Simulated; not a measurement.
# NdN: what a guessed cell relaxes into, part 3 of 3

Aim: relax a trial structure of NdN and see where it ends.

DFT PBE, scalar-relativistic, plane waves, PAW; 4f electrons in the core of a trivalent norm-conserving potential. The steps go on from the part before.

## (6) Changing settings: ecutwfc 600 eV

Contents of input.yaml:

```yaml
crystal:
  lattice:
    - [0.0, 3.1816597518, 3.1816597518]
    - [3.1816597518, 0.0, 3.1816597518]
    - [3.1816597518, 3.1816597518, 0.0]
  atoms:
    - { symbol: Nd, position: [0.5, 0.5, 0.5] }
    - { symbol: Nd, position: [0.75, 0.75, 0.75] }
    - { symbol: "N", position: [0.0, 0.0, 0.0] }
    - { symbol: "N", position: [0.25, 0.25, 0.25] }
basis:
  ecutwfc: "600 eV"
kpoints:
  mp_grid: { grid: [12, 12, 12] }
hamiltonian:
  xc: pbe
  pseudopotentials:
    kind: paw
    paw: { Nd: "pseudopotentials/pbe/nc/lanthanide_3plus/Nd.nc.paw" }
scf:
  occupations: { method: gaussian, width: 0.1 }
output:
  forces: true
  eigenvalues: true
  stress: true
```

The run is started by

```sh
$ dft run input.yaml --threads 1 --pin off --max-ram 2560MiB --backend cpu --events-out ev --progress --plain --runs-dir out
```

The program printed (excerpt; [...] marks lines left out):

```text
Warning: basis.ecutwfc = 600 eV is below the records' recommended 653.07327 eV, and the density's cutoff is lower with it unless basis.ecutrho_ratio is high enough to keep the records' density cutoff: compare with a run at a higher cutoff
Warning: RAYON_NUM_THREADS=1 ignored (pool sized by the plan → 1); use --threads N
Nd: read from a norm-conserving record beside PAW files; such a site has no one-centre terms, and under a hybrid no exact exchange with its core (scaled_semilocal), whatever hamiltonian.pseudopotentials.frozen_core_exchange says
[...]
Pseudopotentials: kind: paw
[...]
  atom   2  Nd    -0.00000000     0.00000000    -0.00000000
  atom   3  N      0.00000000    -0.00000000    -0.00000000
  atom   4  N      0.00000000     0.00000000     0.00000000
[...]
--- Stress (GPa, compression-positive) ---
        0.001462       0.000000       0.000000
        0.000000       0.001462       0.000000
        0.000000       0.000000       0.001462
  P = ⅓ Tr σ = 0.0015 GPa (0.015 kbar)
--- Band table (eV; the first three rows and the last of 72) ---
  k-point 0: bands = ["-25.5027", "-23.9493", "-7.0894", "-7.0894", "-7.0894", "-4.9639", "-4.9639", "-4.9639", "0.2156", "2.5117", "10.6948", "10.6948", "10.6948", "12.5158", "12.5158", "12.6014", "12.6014", "12.6014", "16.9994", "17.2577"]
[...]
```

Wall time 24 s (1 thread of Intel Xeon at 2.50GHz (Skylake/Cascade Lake), shared host); peak memory 0.41 GiB.

```tsv
run	ending	energy change	pressure (GPa)	gap (eV)	force (eV/Å)	cycles	time
step 5	converged	0	0.0	0.00	0.00	-	2.4 min
variant	converged	+0.2 meV/atom	0.0	0.00	0.00	7	24 s
```

Changing the cutoff hardly moves the energy: +0.2 meV/atom.

## (7) Results

This closing draws on all 3 parts. Changes of volume or cell count from the first structure of part 1.

| quantity | value |
| --- | --- |
| symmetry at the end (tolerance 0.05 Å) | space group Fd-3m (No. 227) |
| conventional cell | a = 6.363 Å, b = 6.363 Å, c = 6.363 Å, α = 90.00°, β = 90.00°, γ = 90.00° |
| volume | 16.10 Å³/atom |
| energy over the elements (uncorrected; H, N, O, F and Cl as molecules) | +1.10 eV/atom |
| gap on the mesh | none (metal) |

The space group Fd-3m (No. 227) is kept, and the volume per atom shrinks by 22.4 % from the first guess. The formation energy is positive, so the separate elements lie lower. No finished test with a distortion of lower symmetry is shown, so the end may be a saddle point. The runs treat Nd without spin-orbit coupling. The lanthanide's 4f electrons sit in the core of its potential, so it is trivalent by construction and shows no f bands or moments.

